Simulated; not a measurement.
# BeV: the cost of one run

Program: an electronic-structure code. Level of theory: DFT r2SCAN, scalar-relativistic, plane waves, PAW. These are calculated values, not measurements.

2 further runs of the same task are left out: 2 set aside as unsound or not needed. Runs told in other sessions of the task aren't counted.

## 1. The starting structure

It takes space group F-43m (No. 216, cubic). Conventional cell: a = 4.953 Å, b = 4.953 Å, c = 4.953 Å, α = 90.00°, β = 90.00°, γ = 90.00°. Ti (site symmetry -43m) is surrounded by 4 B at 2.14 Å. B (site symmetry -43m) is surrounded by 4 Ti at 2.14 Å.

Coordinates:

```xyz
2
Lattice="0.0000 2.4767 2.4767 2.4767 0.0000 2.4767 2.4767 2.4767 0.0000" Properties=species:S:1:pos:R:3 pbc="T T T"
Ti    3.7151    3.7151    3.7151
B     0.0000    0.0000    0.0000
```

It is the result of an earlier relaxation at this level (volume 15.19 Å³/atom; gap on the mesh: none (metal)).

## 2. B → Be, Ti → V: the starting cell

The start of BeV: fractional positions of relaxed TiB, cell scaled by 1.014, a guess from tabulated radii. Atoms that may carry a moment start with parallel spins.

## 3. Probe: one point at the start (BeV)

input.yaml

```yaml
crystal:
  lattice:
    - [0.0, 2.5103606872, 2.5103606872]
    - [2.5103606872, 0.0, 2.5103606872]
    - [2.5103606872, 2.5103606872, 0.0]
  atoms:
    - { symbol: V, position: [0.75, 0.75, 0.75], spin: 2.0 }
    - { symbol: Be, position: [0.0, 0.0, 0.0] }
basis:
  ecutwfc: 500
kpoints:
  mp_grid: { grid: [6, 6, 6] }
hamiltonian:
  xc: r2scan
scf:
  occupations: { method: gaussian, width: 0.1 }
  lower_state_search: "off"
output:
  forces: true
  stress: true
  eigenvalues: true
  populations: true
magnetization:
  spin_polarized: true
```

Launch:

```
$ dft run input.yaml --threads 1 --pin off --max-ram 2560MiB --backend cpu --events-out ev --progress --plain --runs-dir out
```

**Question.** How long does this run take on 1 thread of Arm Neoverse V1, shared host, and how much memory does it need?

About 15 s, with a peak of 0.37 GiB.
